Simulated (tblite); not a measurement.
# C8H16F2O2S: the cost of one run

Computed with tblite 0.8.0 (tight binding) and PySCF 2.14.0 (DFT, with response routines of our own); each step states its level. Atoms count from 0 throughout.

## (1) The molecule as given

29 atoms, charge 0, multiplicity 1; geometry from: MMFF94s geometry.

Bonds of the start (Å): C0–C1 1.53, C0–H13 1.10, C0–H14 1.08, C0–H15 1.11, C10–H24 1.09, C10–H25 1.09, C10–O11 1.43, C12–H26 1.09, C12–H27 1.09, C12–H28 1.11, C1–C2 1.54, C1–H16 1.08, C1–H17 1.10, C2–C3 1.54, C2–H18 1.11, C2–O4 1.42, C3–H19 1.08, C3–H20 1.09, C3–H21 1.09, C5–F6 1.35, C5–F7 1.36, C5–S8 1.81, C9–C10 1.53, C9–H22 1.11 and more.

## (2) GFN2-xTB relaxation, conformer 1

The job: settings as JSON, then the geometry in Å.

```
{"job": {"xc": "GFN2-xTB", "basis": "xTB", "kind": "relax"}, "charge": 0, "multiplicity": 1}
C     -3.371200    -1.476100     0.986000
C     -2.893000    -1.009000    -0.389400
C     -2.014400     0.247300    -0.284300
C     -1.614600     0.714000    -1.694400
O     -0.849200    -0.071400     0.464400
C     -0.452800     0.976300     1.324200
F     -1.456100     1.201900     2.201900
F     -0.282800     2.117800     0.610900
S      1.061300     0.572000     2.226000
C      2.278400     0.941100     0.937400
C      2.209300     0.010300    -0.279400
O      3.307600     0.248100    -1.161800
C      4.464400    -0.500700    -0.816100
H     -4.012800    -2.357600     0.877700
H     -2.548200    -1.729400     1.645100
H     -3.969000    -0.687500     1.487800
H     -3.753500    -0.824100    -1.021700
H     -2.311000    -1.836300    -0.827800
H     -2.605700     1.048100     0.203500
H     -2.484900     0.928800    -2.297200
H     -1.018800    -0.055300    -2.183800
H     -0.993200     1.608600    -1.637800
H      3.274300     0.873300     1.416000
H      2.186700     1.980400     0.615900
H      2.182300    -1.040500     0.015100
H      1.302000     0.224000    -0.853100
H      4.827100    -0.246200     0.177000
H      4.259400    -1.572800    -0.889400
H      5.258400    -0.257200    -1.546000
```

Started as:

```sh
$ OMP_NUM_THREADS=1 python ens_run.py task.json out
```

One launch serves the whole session.

**Question.** How long does this first job take on 1 thread of AMD EPYC 9B45, shared host?

About 2.3 s.
